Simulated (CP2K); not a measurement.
**C7H8O (anisole) at AM1**

What is the vertical ionisation energy of C7H8O (anisole) at AM1? 

Program for the calculation: CP2K 2026.2.

3 further runs of the same task are left out: 2 that didn't finish, 1 set aside as unsound or not needed.

**1. The structure to begin with**

The species is C7H8O (16 atoms), meant as a singlet with charge 0. As SMILES, `COc1ccccc1`. The shape is that of a GFN2-xTB optimisation. This is one conformer, not always the lowest.

Bond lengths: C1–O2 1.406 Å, O2–C3 1.364 Å, C3–C4 1.390 Å, C4–C5 1.386 Å, C5–C6 1.382 Å, C6–C7 1.387 Å, C3–C8 1.396 Å, C7–C8 1.379 Å, C1–H9 1.089 Å, C1–H10 1.095 Å, C1–H11 1.095 Å, C4–H12 1.079 Å, C5–H13 1.080 Å, C6–H14 1.079 Å, C7–H15 1.080 Å, C8–H16 1.079 Å. Some angles: C1–O2–C3 118.6°, O2–C3–C4 125.0°, O2–C3–C8 115.7°, C4–C3–C8 119.3°, C3–C4–C5 119.8°, C4–C5–C6 120.8°, C5–C6–C7 119.4°, C6–C7–C8 120.3°, C3–C8–C7 120.4°, O2–C1–H9 105.7°.

**2. Energy and forces at AM1**

Contents of calc.inp:

```
&GLOBAL
  PROJECT calc
  RUN_TYPE ENERGY_FORCE
  PRINT_LEVEL MEDIUM
&END GLOBAL

&FORCE_EVAL
  METHOD QUICKSTEP
  &DFT
    &QS
      METHOD AM1
      EPS_DEFAULT 1.0E-10
      &SE
        &COULOMB
          CUTOFF [angstrom] 50
          RC_RANGE [angstrom] 0
        &END COULOMB
        &EXCHANGE
          CUTOFF [angstrom] 50
          RC_RANGE [angstrom] 0
        &END EXCHANGE
      &END SE
    &END QS
    &POISSON
      PERIODIC NONE
      POISSON_SOLVER ANALYTIC
    &END POISSON
    &SCF
      SCF_GUESS ATOMIC
      EPS_SCF 1.0E-07
      MAX_SCF 80
      ADDED_MOS 2
      &DIAGONALIZATION
        ALGORITHM STANDARD
      &END DIAGONALIZATION
      &MIXING
        METHOD DIRECT_P_MIXING
        ALPHA 0.4
      &END MIXING
    &END SCF
    &PRINT
      &MOMENTS
        PERIODIC F
        REFERENCE COM
        MAX_MOMENT 1
      &END MOMENTS
      &MO ON
        ENERGIES T
        OCCUPATION_NUMBERS T
        NDIGITS 6
        &EACH
          QS_SCF 0
        &END EACH
        ADD_LAST NUMERIC
      &END MO
      &HIRSHFELD OFF
      &END HIRSHFELD
    &END PRINT
  &END DFT
  &SUBSYS
    &CELL
      ABC 17.6 17.2 15.2
      PERIODIC NONE
    &END CELL
    &COORD
      UNIT bohr
      C      3.8843509    -3.2497053    -0.4578428
      O      1.6176434    -2.9897168     0.9030056
      C      0.1641416    -0.9022119     0.4917634
      C      0.7454025     1.0302598    -1.1898472
      C     -0.8841273     3.0645500    -1.4465665
      C     -3.0860550     3.2007425    -0.0497376
      C     -3.6662010     1.2732030     1.6279991
      C     -2.0607463    -0.7604258     1.9012346
      H      4.7122778    -5.0256510     0.1708879
      H      5.1991657    -1.7041739    -0.0511927
      H      3.5426129    -3.3419240    -2.4968384
      H      2.4493685     0.9753254    -2.3075824
      H     -0.4132642     4.5538053    -2.7612678
      H     -4.3424017     4.7935549    -0.2631255
      H     -5.3815810     1.3586186     2.7311078
      H     -2.4805868    -2.2762507     3.1980213
    &END COORD
    &TOPOLOGY
      &CENTER_COORDINATES
      &END CENTER_COORDINATES
    &END TOPOLOGY
  &END SUBSYS
  &PRINT
    &FORCES ON
    &END FORCES
  &END PRINT
&END FORCE_EVAL
```

On the command line:

```
OMP_NUM_THREADS=1 cp2k.psmp -i calc.inp -o calc.out
```

Output:

```text
CP2K| version string:                                       CP2K version 2026.2
[...]
 GLOBAL| Method name                                                        CP2K
[...]
 GLOBAL| Run type                                                   ENERGY_FORCE
[...]
                             - Atoms:                                         16
[...]
                             - Spherical basis functions:                     40
[...]
 Number of electrons:                                                         42
[...]
     1 P_Mix/Diag. 0.40E+00    0.0     0.79728616       -35.7248984975 -3.57E+01
[...]
    19 DIIS/Diag.  0.30E-07    0.0     0.00000006       -48.7318528490 -1.56E-13
  *** SCF run converged in    19 steps ***
  Core-core repulsion energy [eV]:                           4304.31131187244227
  Core Hamiltonian energy [eV]:                             -2072.03676968735772
  Two-electron integral energy [eV]:                        -7116.67139220286208
  Electronic energy [eV]:                                   -5630.37246578878967
  Total energy [eV]:                                        -1326.06115391634671
  Atomic reference energy [eV]:                              1325.51250582471266
  Heat of formation [kcal/mol]:                               -12.65212656243699
[...]
 SE_DIPOLE| Moment [Debye]         -0.87447090      -0.32949931       0.81362304
 SE_DIPOLE| Derivative [a.u.]       0.00000000       0.00000000       0.00000000
 ENERGY| Total FORCE_EVAL ( QS ) energy [hartree]            -48.731852849036514
 FORCES| Atomic forces [hartree/bohr]
 FORCES|   Atom     x               y               z               |f|
 FORCES|      1  2.46680198E-03  9.73926323E-03 -8.18587454E-03   1.29594329E-02
 FORCES|      2 -4.18313778E-03 -2.17531897E-02  1.73712372E-02   2.81506623E-02
 FORCES|      3  5.82284754E-04  1.07586861E-02 -7.47955158E-03   1.31160998E-02
 FORCES|      4  4.51345939E-03  7.92996582E-04 -3.73949532E-03   5.91472607E-03
 FORCES|      5  1.95912689E-03  1.04726651E-03 -2.09487893E-03   3.05343463E-03
 FORCES|      6 -1.52178561E-03  1.71444905E-03 -1.13668329E-04   2.29523147E-03
 FORCES|      7 -1.30475117E-03  5.07287666E-04  6.69126087E-04   1.55159470E-03
 FORCES|      8 -2.24566024E-03 -7.66397149E-03  6.60064354E-03   1.03608853E-02
 FORCES|      9  5.28334337E-03 -2.04276819E-02  1.00928287E-02   2.33895082E-02
 FORCES|     10  9.70282500E-03  1.47345505E-02  4.37983352E-03   1.81778639E-02
 FORCES|     11 -5.07518577E-03  1.13692158E-04 -1.74517064E-02   1.81750513E-02
 FORCES|     12  1.32153634E-02 -1.41802925E-03 -7.93294865E-03   1.54786405E-02
 FORCES|     13  3.39129766E-03  1.13182001E-02 -9.79076545E-03   1.53447594E-02
[...]
```

Run time: 0.22 s. Hardware: 1 thread of Arm Neoverse V2, shared host.

**3. The doublet cation, same level**

Contents of calc.inp:

```
&FORCE_EVAL
   METHOD QUICKSTEP
   &DFT
      CHARGE 1
      MULTIPLICITY 2
      UKS T
      &QS
         METHOD AM1
         EPS_DEFAULT 1.0E-10
         &SE
            &COULOMB
               CUTOFF [angstrom] 50
               RC_RANGE [angstrom] 0
            &END
            &EXCHANGE
               CUTOFF [angstrom] 50
               RC_RANGE [angstrom] 0
            &END
         &END
      &END
      &POISSON
         PERIODIC NONE
         POISSON_SOLVER ANALYTIC
      &END
      &SCF
         SCF_GUESS ATOMIC
         EPS_SCF 1.0E-07
         MAX_SCF 80
         &DIAGONALIZATION
            ALGORITHM STANDARD
         &END
         &MIXING
            METHOD DIRECT_P_MIXING
            ALPHA 0.4
         &END
      &END
      &PRINT
         &MOMENTS
            PERIODIC F
            REFERENCE COM
            MAX_MOMENT 1
         &END
         &MO ON
            ENERGIES T
            OCCUPATION_NUMBERS T
            NDIGITS 6
            &EACH
               QS_SCF 0
            &END
            ADD_LAST NUMERIC
         &END
         &HIRSHFELD OFF
         &END
      &END
   &END
   &SUBSYS
      &CELL
         ABC [angstrom] 17.6 17.2 15.2
         PERIODIC NONE
      &END
      &COORD
         UNIT bohr
         C      3.8843509    -3.2497053    -0.4578428
         O      1.6176434    -2.9897168     0.9030056
         C      0.1641416    -0.9022119     0.4917634
         C      0.7454025     1.0302598    -1.1898472
         C     -0.8841273     3.0645500    -1.4465665
         C     -3.0860550     3.2007425    -0.0497376
         C     -3.6662010     1.2732030     1.6279991
         C     -2.0607463    -0.7604258     1.9012346
         H      4.7122778    -5.0256510     0.1708879
         H      5.1991657    -1.7041739    -0.0511927
         H      3.5426129    -3.3419240    -2.4968384
         H      2.4493685     0.9753254    -2.3075824
         H     -0.4132642     4.5538053    -2.7612678
         H     -4.3424017     4.7935549    -0.2631255
         H     -5.3815810     1.3586186     2.7311078
         H     -2.4805868    -2.2762507     3.1980213
      &END
      &TOPOLOGY
         &CENTER_COORDINATES
         &END
      &END
   &END
   &PRINT
      &FORCES ON
      &END
   &END
&END
&GLOBAL
   PROJECT_NAME calc
   RUN_TYPE ENERGY_FORCE
   PRINT_LEVEL MEDIUM
&END
```

On the command line:

```
OMP_NUM_THREADS=1 cp2k.psmp calc.inp > calc.out
```

Output:

```text
CP2K| version string:                                       CP2K version 2026.2
[...]
 GLOBAL| Method name                                                        CP2K
[...]
 GLOBAL| Run type                                                   ENERGY_FORCE
[...]
                             - Atoms:                                         16
[...]
                             - Spherical basis functions:                     40
[...]
 Number of electrons:                                                         21
[...]
     1 P_Mix/Diag. 0.40E+00    0.0     0.39534332       -35.3009641954 -3.53E+01
[...]
    38 DIIS/Diag.  0.81E-07    0.0     0.00000009       -48.4177484973 -9.95E-14
  *** SCF run converged in    38 steps ***
  Core-core repulsion energy [eV]:                           4304.31131187244227
  Core Hamiltonian energy [eV]:                             -2039.27165871041643
  Two-electron integral energy [eV]:                        -7165.10718598344374
  Electronic energy [eV]:                                   -5621.82525170213830
  Total energy [eV]:                                        -1317.51393982969603
  Atomic reference energy [eV]:                              1325.51250582471266
  Heat of formation [kcal/mol]:                               184.45132832872468
[...]
 SE_DIPOLE| Moment [Debye]         -0.52775849      -0.76732362       0.87162146
 SE_DIPOLE| Derivative [a.u.]       0.00000000       0.00000000       0.00000000
 ENERGY| Total FORCE_EVAL ( QS ) energy [hartree]            -48.417748497280598
 FORCES| Atomic forces [hartree/bohr]
 FORCES|   Atom     x               y               z               |f|
 FORCES|      1  1.37375638E-02  6.09701093E-03 -1.33546464E-02   2.01057400E-02
 FORCES|      2 -4.15656327E-02  2.87367730E-02  8.88574540E-03   5.13075083E-02
 FORCES|      3  4.94482153E-02 -5.95995619E-02  6.47741193E-03   7.77122297E-02
 FORCES|      4  2.32301266E-03  3.97849152E-02 -2.82743611E-02   4.88638452E-02
 FORCES|      5  3.61761405E-02 -1.37791475E-02 -1.53168637E-02   4.16315308E-02
 FORCES|      6 -1.69003984E-02  1.11597166E-02  3.98476533E-03   2.06407629E-02
 FORCES|      7 -3.07260438E-04 -2.00671604E-02  1.36947767E-02   2.42967538E-02
 FORCES|      8 -3.88765880E-02  1.47591219E-03  2.52595474E-02   4.63854734E-02
 FORCES|      9  6.05236776E-03 -2.35794317E-02  1.16822799E-02   2.70017855E-02
 FORCES|     10  1.03811571E-02  1.57886041E-02  5.94084259E-03   1.98076261E-02
 FORCES|     11 -6.34203395E-03 -7.48987087E-04 -1.87495368E-02   1.98072589E-02
 FORCES|     12  1.65983374E-02 -8.91220907E-04 -1.05759056E-02   1.97014938E-02
 FORCES|     13  4.58685831E-03  1.44208244E-02 -1.26768628E-02   1.97408788E-02
[...]
```

Wall time 0.3 s (1 thread of Arm Neoverse V2, shared host).

**4. What came out**

Level: AM1.

| quantity | value |
| --- | --- |
| singlet C7H8O: total energy | -48.73185 Eh |
| singlet C7H8O: dipole moment | 1.24 D |
| singlet C7H8O: HOMO energy | -9.04 eV |
| singlet C7H8O: LUMO energy | 0.50 eV |
| singlet C7H8O: HOMO–LUMO gap | 9.54 eV |
| singlet C7H8O: heat of formation at this unrelaxed shape | -12.7 kcal/mol |
| singlet C7H8O: largest force on an atom | 1.448 eV/Å |
| doublet cation: total energy | -48.41775 Eh |
| doublet cation: HOMO energy (highest over α and β) | -15.27 eV |
| doublet cation: heat of formation at this unrelaxed shape | 184.5 kcal/mol |
| doublet cation: largest force on an atom | 3.996 eV/Å |
| vertical ionisation energy (to the doublet cation) | 8.547 eV |

**Reading.** Removing an electron at fixed nuclei costs 8.55 eV (825 kJ/mol). The largest force (singlet C7H8O) is 1.45 eV/Å: the shape isn't a stationary point for this species at this level.
